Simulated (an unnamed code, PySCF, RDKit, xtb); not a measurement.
# C2H7GaO3: ranking a sample of isomers, part 2 of 3

Which of a sample of isomers of C2H7GaO3 is the most stable in the gas at 298.15 K, and what are its properties? The sample is small against all isomers, and the most stable one of this formula need not be in it. One structure proposed beforehand is put among the starts (marked given), to see whether the search confirms or beats it.

xtb, the unnamed code and PySCF; isolated molecules. The steps go on from the part before.

### 6 Refinement at PBE0-D4/def2-SVP

The first, c066a:

File input.yaml:

```yaml
crystal:
  periodic: [false, false, false]
  atoms:
    - {symbol: C, position_ang: [0.528440, -1.432640, 1.517190]}
    - {symbol: C, position_ang: [-1.926510, 0.875010, -0.831730]}
    - {symbol: Ga, position_ang: [0.961810, 0.535230, -0.632290]}
    - {symbol: O, position_ang: [1.312460, -0.654020, 0.637190]}
    - {symbol: O, position_ang: [2.367380, 1.183770, -1.412230]}
    - {symbol: O, position_ang: [-0.588510, 1.142540, -1.207870]}
    - {symbol: H, position_ang: [1.026300, -2.400180, 1.625470]}
    - {symbol: H, position_ang: [-0.484540, -1.602550, 1.143040]}
    - {symbol: H, position_ang: [0.468740, -0.946050, 2.494000]}
    - {symbol: H, position_ang: [3.199310, 0.828220, -1.095460]}
    - {symbol: H, position_ang: [-2.514000, 1.746970, -1.133210]}
    - {symbol: H, position_ang: [-2.307390, -0.009410, -1.351560]}
    - {symbol: H, position_ang: [-2.043480, 0.733130, 0.247450]}
basis:
  gaussian: {orbitals: def2-SVP}
scf: {lower_state_search: "off"}
relax: {f_tol: 0.006}
hamiltonian: {xc: {name: PBE0}, dispersion: d4}
```

The run is started by

```bash
$ dft run input.yaml --threads 2 --pin off --max-ram 6090MiB --events-out events.jsonl --progress --plain --runs-dir runs
```

Standard output:

```text
Warning: RAYON_NUM_THREADS=2 ignored (pool sized by the plan → 2); use --threads N
The last accepted step is kept in runs//last_step.txt (removed where the run ends without a failure and the disk answers)
Functional definition: PBE0
  name "PBE0"
  parameter a = 0.25
  parameter kappa = 0.804
  parameter beta = 0.06672455060314922
  exchange = (1 - a)*pbe_x(kappa = kappa, mu = beta*pi^2/3) + a*exact_x
  correlation = pbe_c(beta = beta)
these checks for a lower state are left out or cut short: stability, starts, cluster_reference, orbital_swaps, neighbouring_geometries, increment
1468 factors; integrals over basis functions are off by at most 3.2e-4 eV
mean field evaluation 1: about -60667.1268 eV, gradient 8.1e1 eV
mean field evaluation 2: about -60648.8798 eV, gradient 1.3e2 eV
mean field evaluation 4: about -60679.3675 eV, gradient 4.1e0 eV
mean field evaluation 8: about -60679.4342 eV, gradient 8.3e-2 eV
mean field evaluation 16: about -60679.4342 eV, gradient 1.0e-5 eV
mean field -60679.43423661 eV, -2229.9280781976 hartree, gradient 5.6e-6 eV, S^2 0.000000; 0 other end points of the search recorded, 0 dependent functions left out
the calculation of the forces begins
reference -60679.43426962 eV, -2229.9280794106 hartree; 37, 37 occupied and 100, 100 virtual orbitals, 1468 factors
relax step   1: F+E_penalty+E_count = -60679.64421988 eV  Δ(F+E_penalty+E_count) = +0.000e0 eV  max|allowed force component| = 1.202e0 eV/Å  Δτ_max = 0.0000 Å  (15 SCF iters, accepted)
these checks for a lower state are left out or cut short: stability, starts, cluster_reference, orbital_swaps, neighbouring_geometries, increment
1468 factors; integrals over basis functions are off by at most 3.4e-4 eV
mean field -60679.49092027 eV, -2229.9301612837 hartree, gradient 1.0e-6 eV, S^2 0.000000; 0 other end points of the search recorded, 0 dependent functions left out
the calculation of the forces begins
reference -60679.49095294 eV, -2229.9301624845 hartree; 37, 37 occupied and 100, 100 virtual orbitals, 1468 factors
relax step   2: F+E_penalty+E_count = -60679.70282629 eV  Δ(F+E_penalty+E_count) = -5.861e-2 eV  max|allowed force component| = 6.052e-1 eV/Å  Δτ_max = 0.0830 Å  (20 SCF iters, accepted)
these checks for a lower state are left out or cut short: stability, starts, cluster_reference, orbital_swaps, neighbouring_geometries, increment
1468 factors; integrals over basis functions are off by at most 3.6e-4 eV
mean field evaluation 32: about -60679.5164 eV, gradient 8.2e-7 eV
mean field -60679.51639314 eV, -2229.9310973946 hartree, gradient 8.2e-7 eV, S^2 0.000000; 0 other end points of the search recorded, 0 dependent functions left out
the calculation of the forces begins
reference -60679.51642533 eV, -2229.9310985773 hartree; 37, 37 occupied and 100, 100 virtual orbitals, 1468 factors
relax step   3: F+E_penalty+E_count = -60679.73292542 eV  Δ(F+E_penalty+E_count) = -3.010e-2 eV  max|allowed force component| = 2.096e-1 eV/Å  Δτ_max = 0.1705 Å  (19 SCF iters, accepted)
[... from here on, the SCF cycles and remarks between the steps are left out ...]
relax step   4: F+E_penalty+E_count = -60679.73629084 eV  Δ(F+E_penalty+E_count) = -3.365e-3 eV  max|allowed force component| = 1.195e-1 eV/Å  Δτ_max = 0.0789 Å  (18 SCF iters, accepted)
relax step   5: F+E_penalty+E_count = -60679.74001953 eV  Δ(F+E_penalty+E_count) = -3.729e-3 eV  max|allowed force component| = 7.257e-2 eV/Å  Δτ_max = 0.0724 Å  (20 SCF iters, accepted)
relax step   6: F+E_penalty+E_count = -60679.72726258 eV  Δ(F+E_penalty+E_count) = +1.276e-2 eV  max|allowed force component| = 2.943e-1 eV/Å  Δτ_max = 0.1633 Å  (20 SCF iters, rejected (line search))
relax step   7: F+E_penalty+E_count = -60679.74236598 eV  Δ(F+E_penalty+E_count) = -2.346e-3 eV  max|allowed force component| = 9.095e-3 eV/Å  Δτ_max = 0.0719 Å  (20 SCF iters, accepted)
relax step   8: F+E_penalty+E_count = -60679.74331272 eV  Δ(F+E_penalty+E_count) = -9.467e-4 eV  max|allowed force component| = 7.945e-2 eV/Å  Δτ_max = 0.0976 Å  (20 SCF iters, accepted)
relax step   9: F+E_penalty+E_count = -60679.74367853 eV  Δ(F+E_penalty+E_count) = -3.658e-4 eV  max|allowed force component| = 5.047e-2 eV/Å  Δτ_max = 0.0348 Å  (20 SCF iters, accepted)
relax step  10: F+E_penalty+E_count = -60679.74448666 eV  Δ(F+E_penalty+E_count) = -8.081e-4 eV  max|allowed force component| = 7.470e-3 eV/Å  Δτ_max = 0.0339 Å  (21 SCF iters, accepted)
relax step  11: F+E_penalty+E_count = -60679.74351451 eV  Δ(F+E_penalty+E_count) = +9.721e-4 eV  max|allowed force component| = 2.618e-1 eV/Å  Δτ_max = 0.0125 Å  (22 SCF iters, rejected (line search))
relax step  12: F+E_penalty+E_count = -60679.74454260 eV  Δ(F+E_penalty+E_count) = -5.594e-5 eV  max|allowed force component| = 6.083e-3 eV/Å  Δτ_max = 0.0061 Å  (13 SCF iters, accepted)
relax step  13: F+E_penalty+E_count = -60679.74469158 eV  Δ(F+E_penalty+E_count) = -1.490e-4 eV  max|allowed force component| = 5.287e-2 eV/Å  Δτ_max = 0.0743 Å  (20 SCF iters, accepted)
relax step  14: F+E_penalty+E_count = -60679.74491172 eV  Δ(F+E_penalty+E_count) = -2.201e-4 eV  max|allowed force component| = 1.235e-2 eV/Å  Δτ_max = 0.0101 Å  (13 SCF iters, accepted)
relax step  15: F+E_penalty+E_count = -60679.74499044 eV  Δ(F+E_penalty+E_count) = -7.871e-5 eV  max|allowed force component| = 1.589e-3 eV/Å  Δτ_max = 0.0134 Å  (13 SCF iters, accepted)
relax step  16: F+E_penalty+E_count = -60679.74506811 eV  Δ(F+E_penalty+E_count) = -7.767e-5 eV  max|allowed force component| = 9.010e-3 eV/Å  Δτ_max = 0.0357 Å  (21 SCF iters, accepted)
relax step  17: F+E_penalty+E_count = -60679.74505693 eV  Δ(F+E_penalty+E_count) = +1.118e-5 eV  max|allowed force component| = 1.156e-2 eV/Å  Δτ_max = 0.0145 Å  (14 SCF iters, rejected (line search))
relax step  18: F+E_penalty+E_count = -60679.74508927 eV  Δ(F+E_penalty+E_count) = -2.117e-5 eV  max|allowed force component| = 2.421e-3 eV/Å  Δτ_max = 0.0071 Å  (13 SCF iters, accepted)
these checks for a lower state are left out or cut short: stability, starts, cluster_reference, orbital_swaps, neighbouring_geometries, increment
1468 factors; integrals over basis functions are off by at most 3.6e-4 eV
mean field -60679.52550015 eV, -2229.9314320708 hartree, gradient 1.4e-6 eV, S^2 0.000000; 0 other end points of the search recorded, 0 dependent functions left out
the calculation of the forces begins
reference -60679.52553219 eV, -2229.9314332483 hartree; 37, 37 occupied and 100, 100 virtual orbitals, 1468 factors
relax step  19: F+E_penalty+E_count = -60679.74509752 eV  Δ(F+E_penalty+E_count) = -8.251e-6 eV  max|allowed force component| = 1.712e-3 eV/Å  Δτ_max = 0.0125 Å  (13 SCF iters, accepted)
Total energy: -60679.74512957 eV, -2229.9395033031 hartree
Atom 0 at     0.366220    -1.356149     1.325219 Å, force    -0.001676    -0.000721     0.001397 eV/Å
Atom 1 at    -1.781467     0.800373    -0.627902 Å, force     0.001263     0.000908    -0.000745 eV/Å
Atom 2 at     1.042576     0.570055    -0.664673 Å, force    -0.000200     0.001712    -0.001577 eV/Å
Atom 3 at     1.319268    -0.724878     0.522465 Å, force     0.001275    -0.000885     0.000292 eV/Å
Atom 4 at     2.462855     1.239241    -1.475610 Å, force    -0.000045    -0.001441     0.001572 eV/Å
Atom 5 at    -0.539410     1.237685    -1.094446 Å, force    -0.000923    -0.001131     0.000937 eV/Å
Atom 6 at     0.841617    -2.207404     1.841720 Å, force    -0.000740     0.001064    -0.000550 eV/Å
Atom 7 at    -0.489971    -1.759750     0.752329 Å, force     0.000982     0.000444     0.000998 eV/Å
Atom 8 at    -0.042635    -0.687825     2.106881 Å, force     0.000388    -0.001120    -0.001177 eV/Å
Atom 9 at     3.278302     0.824201    -1.174707 Å, force    -0.000052     0.001194    -0.001146 eV/Å
Atom 10 at    -2.556455     1.506809    -0.969984 Å, force    -0.000137     0.000132    -0.000039 eV/Å
Atom 11 at    -2.056051    -0.198509    -1.017131 Å, force    -0.000090    -0.000166    -0.000016 eV/Å
Atom 12 at    -1.844840     0.756171     0.475829 Å, force    -0.000044     0.000010     0.000055 eV/Å
Dipole moment:    -0.185218    -0.333774     0.338796 e Å
Checks for a lower state left out: stability, starts, cluster_reference, orbital_swaps, neighbouring_geometries, increment
```

Wall time 69 s (2 threads of Arm Neoverse V2, shared host); peak memory 0.32 GiB.

Energy change by step (eV): 0.0000, -0.0586, -0.0887, -0.0921, -0.0958, -0.0830, -0.0981, -0.0991, -0.0995, -0.1003, -0.0993, -0.1003, -0.1005, -0.1007, -0.1008, -0.1008, -0.1008, -0.1009, -0.1009.

After the run. Bond lengths: C1–O4 1.397 Å, Ga3–O4 1.778 Å, Ga3–O5 1.767 Å, C2–O6 1.397 Å, Ga3–O6 1.770 Å, C1–H7 1.103 Å, C1–H8 1.106 Å, C1–H9 1.107 Å, O5–H10 0.963 Å, C2–H11 1.103 Å, C2–H12 1.107 Å, C2–H13 1.106 Å. Some angles: C1–O4–Ga3 127.3°, O4–Ga3–O5 117.2°, O4–Ga3–O6 125.2°, O5–Ga3–O6 117.7°, C2–O6–Ga3 126.5°, O4–C1–H7 108.9°, O4–C1–H8 113.3°, O4–C1–H9 112.6°, Ga3–O5–H10 112.0°, O6–C2–H11 108.7°.

### 7 The relaxed candidates

| label | spin | r2SCAN-D4/def2-SVP (kcal/mol) | PBE0-D4/def2-SVP, relaxed (kcal/mol) | time | note |
| --- | --- | --- | --- | --- | --- |
| c980d | singlet | 0.0 | 0.0 | 41 s |  |
| c980c | singlet | 2.3 | 1.7 | 42 s |  |
| c288a | singlet | 11.6 | 8.3 | 47 s | rearranged to [OH][Ga]1([OH])[CH2][CH2][OH]1 ‡ |
| c405c | singlet | 13.6 | 10.2 | 62 s | rearranged to [CH3][CH]1[O][GaH]([OH])[OH]1 ‡ |
| c066a | singlet | 19.2 | 18.5 | 69 s |  |

‡ marks the bonded skeleton alone, with all bonds drawn single: no Lewis structure was assigned that passes a check against the bond lengths.

c980d: Bond lengths: C1–C2 1.516 Å, C2–O4 1.407 Å, Ga3–O4 1.773 Å, Ga3–O5 1.775 Å, Ga3–O6 1.773 Å, C1–H7 1.101 Å, C1–H8 1.103 Å, C1–H9 1.101 Å, C2–H10 1.104 Å, C2–H11 1.107 Å, O5–H12 0.963 Å, O6–H13 0.963 Å. Some angles: C1–C2–O4 112.9°, C2–O4–Ga3 123.7°, O4–Ga3–O5 121.0°, O4–Ga3–O6 119.1°, O5–Ga3–O6 119.9°, C1–C2–H10 109.8°, C1–C2–H11 109.6°, O4–C2–H10 106.9°, O4–C2–H11 111.0°, C2–C1–H7 110.5°.

c980c: Bond lengths: C1–C2 1.517 Å, C2–O4 1.403 Å, Ga3–O4 1.784 Å, Ga3–O5 1.774 Å, Ga3–O6 1.766 Å, C1–H7 1.101 Å, C1–H8 1.101 Å, C1–H9 1.104 Å, C2–H10 1.104 Å, C2–H11 1.110 Å, O5–H12 0.962 Å, O6–H13 0.963 Å. Some angles: C1–C2–O4 112.6°, C2–O4–Ga3 123.0°, O4–Ga3–O5 122.4°, O4–Ga3–O6 118.4°, O5–Ga3–O6 119.3°, C1–C2–H10 109.6°, C1–C2–H11 109.6°, O4–C2–H10 107.4°, O4–C2–H11 111.5°, C2–C1–H7 110.5°.

c288a: Bond lengths: C1–C2 1.517 Å, C2–Ga3 1.986 Å, C1–O4 1.448 Å, Ga3–O4 2.230 Å, Ga3–O5 1.794 Å, Ga3–O6 1.794 Å, O4–H7 0.965 Å, C1–H8 1.102 Å, C1–H9 1.103 Å, C2–H10 1.099 Å, C2–H11 1.098 Å, O5–H12 0.961 Å, O6–H13 0.962 Å. Some angles: C1–C2–Ga3 95.3°, C2–C1–O4 104.9°, C2–Ga3–O4 67.5°, C2–Ga3–O5 129.1°, C2–Ga3–O6 117.7°, O4–Ga3–O5 111.3°, O4–Ga3–O6 101.2°, O5–Ga3–O6 112.5°, C1–O4–Ga3 87.6°, C1–C2–H10 112.8°.

c405c: Bond lengths: C1–C2 1.510 Å, C2–O4 1.475 Å, Ga3–O4 2.174 Å, C2–O5 1.361 Å, Ga3–O5 1.864 Å, Ga3–O6 1.790 Å, C1–H7 1.102 Å, C1–H8 1.099 Å, C1–H9 1.100 Å, C2–H10 1.108 Å, O4–H11 0.968 Å, Ga3–H12 1.549 Å, O6–H13 0.963 Å. Some angles: C1–C2–O4 110.5°, C1–C2–O5 113.6°, O4–C2–O5 105.7°, C2–O4–Ga3 84.8°, O4–Ga3–O5 67.6°, O4–Ga3–O6 105.1°, O5–Ga3–O6 112.3°, C2–O5–Ga3 101.4°, C1–C2–H10 110.5°, O4–C2–H10 103.5°.

### 8 Vibrations and thermal terms

The lowest few go on as finalists. In this search the thermal terms come from GFN2-xTB at its own nearest minimum. The first, c066a:

File start.xyz:

```xyz
13
c066a
C      0.366220    -1.356149     1.325219
C     -1.781467     0.800373    -0.627902
Ga     1.042576     0.570055    -0.664673
O      1.319268    -0.724878     0.522465
O      2.462855     1.239241    -1.475610
O     -0.539410     1.237685    -1.094446
H      0.841617    -2.207404     1.841720
H     -0.489971    -1.759750     0.752329
H     -0.042635    -0.687825     2.106881
H      3.278302     0.824201    -1.174707
H     -2.556455     1.506809    -0.969984
H     -2.056051    -0.198509    -1.017131
H     -1.844840     0.756171     0.475829
```

The run is started by

```bash
$ xtb start.xyz --gfn 2 --ohess tight
```

Standard output (excerpt; [...] marks lines left out):

```text
[...]
         ::                     SUMMARY                     ::
         :::::::::::::::::::::::::::::::::::::::::::::::::::::
         :: total energy             -21.306129856466 Eh    ::
         :: gradient norm              0.000322392487 Eh/a0 ::
         :: HOMO-LUMO gap              3.438065567100 eV    ::
         ::.................................................::
         :: SCC energy               -21.449078290871 Eh    ::
         :: -> isotropic ES            0.085021029051 Eh    ::
         :: -> anisotropic ES          0.001104341221 Eh    ::
         :: -> anisotropic XC          0.002048451453 Eh    ::
         :: -> dispersion             -0.006473399745 Eh    ::
         :: repulsion energy           0.142948434406 Eh    ::
         :: add. restraining           0.000000000000 Eh    ::
         :: total charge               0.000000000000 e     ::
         :::::::::::::::::::::::::::::::::::::::::::::::::::::
[...]
          | TOTAL ENERGY              -21.306129856466 Eh   |
          | TOTAL ENTHALPY            -21.204419321411 Eh   |
          | TOTAL FREE ENERGY         -21.250878524341 Eh   |
          | GRADIENT NORM               0.000322389953 Eh/α |
[...]
```

### 9 Thermal terms of the finalists

As xtb prints them, at 298.15 K, with its own treatment of low modes:

| label | SMILES | spin | lowest mode (cm⁻¹) | zero-point (kcal/mol) | G − E (kcal/mol) |
| --- | --- | --- | --- | --- | --- |
| c980d | CC[O][Ga]([OH])[OH] | singlet | 4 | 57.9 | 35.5 |
| c980c | CC[O][Ga]([OH])[OH] | singlet | 46 | 57.5 | 35.2 |
| c288a | [OH][Ga]1([OH])[CH2][CH2][OH]1 ‡ | singlet | 61 | 57.1 | 35.4 |
| c405c | [CH3][CH]1[O][GaH]([OH])[OH]1 ‡ | singlet | 48 | 56.0 | 34.5 |
| c066a | C[O][Ga]([OH])[O]C | singlet | 23i | 57.1 | 34.7 |

‡ marks the bonded skeleton alone, with all bonds drawn single: no Lewis structure was assigned that passes a check against the bond lengths.

c066a keeps an imaginary mode, a small one that points to a nearly free motion; the harmonic terms are rough for it.

### 10 The final energy

Single points at CCSD(T)/def2-SVP + MP2/def2-TZVPP - MP2/def2-SVP on the refined geometries decide the order.

c980d, CCSD(T)/def2-SVP:

File input.yaml:

```yaml
basis:
  gaussian:
    orbitals: def2-SVP
crystal:
  periodic: [false, false, false]
  atoms:
    - {symbol: C, position_ang: [-0.140500, -1.984977, -1.892650]}
    - {symbol: C, position_ang: [0.461916, -0.594266, -1.895005]}
    - {symbol: Ga, position_ang: [-1.422763, 0.479593, -0.110476]}
    - {symbol: O, position_ang: [-0.481073, 0.410958, -1.610980]}
    - {symbol: O, position_ang: [-1.131307, -0.676581, 1.204703]}
    - {symbol: O, position_ang: [-2.670062, 1.727367, 0.069892]}
    - {symbol: H, position_ang: [-0.970091, -2.046975, -2.614361]}
    - {symbol: H, position_ang: [-0.524974, -2.241966, -0.891473]}
    - {symbol: H, position_ang: [0.610375, -2.742312, -2.167311]}
    - {symbol: H, position_ang: [0.880596, -0.368801, -2.891816]}
    - {symbol: H, position_ang: [1.309155, -0.555785, -1.182998]}
    - {symbol: H, position_ang: [-1.697566, -0.527834, 1.969448]}
    - {symbol: H, position_ang: [-2.748081, 2.293833, -0.705179]}
correlation:
  method: ccsd_t
  frozen_orbitals: {C: 1, Ga: 9, O: 1, H: 0}
```

The run is started by

```bash
$ dft run input.yaml --threads 2 --pin off --max-ram 6090MiB --events-out events.jsonl --progress --plain --runs-dir runs
```

Standard output (excerpt; [...] marks lines left out):

```text
Warning: RAYON_NUM_THREADS=2 ignored (pool sized by the plan → 2); use --threads N
Functional definition: HF
  name "HF"
[...]
1363 factors; integrals over basis functions are off by at most 1.2e-3 eV
[...]
mean field -60606.46037425 eV, -2227.2463382192 hartree, gradient 1.6e-6 eV, S^2 0.000000; 0 other end points of the search recorded, 0 dependent functions left out
14 core orbitals not correlated: weight in the atoms' cores, before any rotation towards them, 1.000 or more for the frozen orbitals, at most 0.000 for the correlated occupied ones
reference -60606.46037425 eV, -2227.2463382192 hartree; 23, 23 occupied and 100, 100 virtual orbitals, 1363 factors
second order -28.89274498 eV of doubles, -0.00000000 eV of singles
cycle   1  -28.69180858 eV  change    2.0e-1 eV  update   1.3e-1
[...]
cycle   9  -29.65112511 eV  change   -1.1e-5 eV  update   3.3e-5
perturbative correction -0.79412442 eV, -0.0291835341 hartree
Total energy: -60636.90562377 eV, -2228.3651805028 hartree
```

Wall time 54 s (2 threads of Arm Neoverse V2, shared host); peak memory 1.1 GiB.

### 11 c980d at MP2/def2-TZVPP

input.yaml: that of step 10 with these lines changed.

```diff
@@ -1,4 +1 @@
-basis:
-  gaussian:
-    orbitals: def2-SVP
 crystal:
@@ -19,4 +16,7 @@
     - {symbol: H, position_ang: [-2.748081, 2.293833, -0.705179]}
+basis:
+  gaussian:
+    orbitals: def2-TZVPP
 correlation:
-  method: ccsd_t
+  method: mp2
   frozen_orbitals: {C: 1, Ga: 9, O: 1, H: 0}
```

The run is started by

```bash
$ dft run input.yaml --threads 2 --pin off --max-ram 6090MiB --events-out events.jsonl --progress --plain --runs-dir runs
```

Standard output (excerpt; [...] marks lines left out):

```text
Warning: RAYON_NUM_THREADS=2 ignored (pool sized by the plan → 2); use --threads N
[... 2 set-up lines as earlier in the session ...]
[...]
1849 factors; integrals over basis functions are off by at most 1.2e-3 eV
[...]
mean field -60623.42584666 eV, -2227.8698078309 hartree, gradient 2.5e-6 eV, S^2 0.000000; 0 other end points of the search recorded, 0 dependent functions left out
14 core orbitals not correlated: weight in the atoms' cores, before any rotation towards them, 1.000 or more for the frozen orbitals, at most 0.000 for the correlated occupied ones
reference -60623.42584666 eV, -2227.8698078309 hartree; 23, 23 occupied and 264, 264 virtual orbitals, 1849 factors
second order -35.33739791 eV of doubles, -0.00000000 eV of singles
Total energy: -60658.76324457 eV, -2229.1684332517 hartree
```

Run time: 13 s. Hardware: 2 threads of Arm Neoverse V2, shared host; peak memory 0.91 GiB.

### 12 c066a at CCSD(T)/def2-SVP

File input.yaml:

```yaml
crystal:
  periodic: [false, false, false]
  atoms:
    - symbol: C
      position_ang: [0.366220, -1.356149, 1.325219]
    - symbol: C
      position_ang: [-1.781467, 0.800373, -0.627902]
    - symbol: Ga
      position_ang: [1.042576, 0.570055, -0.664673]
    - symbol: O
      position_ang: [1.319268, -0.724878, 0.522465]
    - symbol: O
      position_ang: [2.462855, 1.239241, -1.475610]
    - symbol: O
      position_ang: [-0.539410, 1.237685, -1.094446]
    - symbol: H
      position_ang: [0.841617, -2.207404, 1.841720]
    - symbol: H
      position_ang: [-0.489971, -1.759750, 0.752329]
    - symbol: H
      position_ang: [-0.042635, -0.687825, 2.106881]
    - symbol: H
      position_ang: [3.278302, 0.824201, -1.174707]
    - symbol: H
      position_ang: [-2.556455, 1.506809, -0.969984]
    - symbol: H
      position_ang: [-2.056051, -0.198509, -1.017131]
    - symbol: H
      position_ang: [-1.844840, 0.756171, 0.475829]
basis:
  gaussian:
    orbitals: def2-SVP
correlation:
  method: ccsd_t
  frozen_orbitals: {C: 1, Ga: 9, O: 1, H: 0}
```

The run is started by

```bash
$ dft run input.yaml --threads 2 --pin off --max-ram 6090MiB --events-out events.jsonl --progress --plain --runs-dir runs
```

Standard output (excerpt; [...] marks lines left out):

```text
Warning: RAYON_NUM_THREADS=2 ignored (pool sized by the plan → 2); use --threads N
[... 2 set-up lines as earlier in the session ...]
[...]
1364 factors; integrals over basis functions are off by at most 1.2e-3 eV
[...]
mean field -60605.77736837 eV, -2227.2212382161 hartree, gradient 1.4e-6 eV, S^2 0.000000; 0 other end points of the search recorded, 0 dependent functions left out
14 core orbitals not correlated: weight in the atoms' cores, before any rotation towards them, 1.000 or more for the frozen orbitals, at most 0.000 for the correlated occupied ones
reference -60605.77736837 eV, -2227.2212382161 hartree; 23, 23 occupied and 100, 100 virtual orbitals, 1364 factors
second order -28.69194790 eV of doubles, -0.00000000 eV of singles
cycle   1  -28.53652859 eV  change    1.6e-1 eV  update   1.4e-1
[...]
cycle   9  -29.52465638 eV  change   -1.6e-5 eV  update   3.1e-5
perturbative correction -0.78601951 eV, -0.0288856841 hartree
Total energy: -60636.08804425 eV, -2228.3351350096 hartree
```

Run time: 55 s. Hardware: 2 threads of Arm Neoverse V2, shared host; peak memory 1.1 GiB.

(Continued in part 3 of 3.)
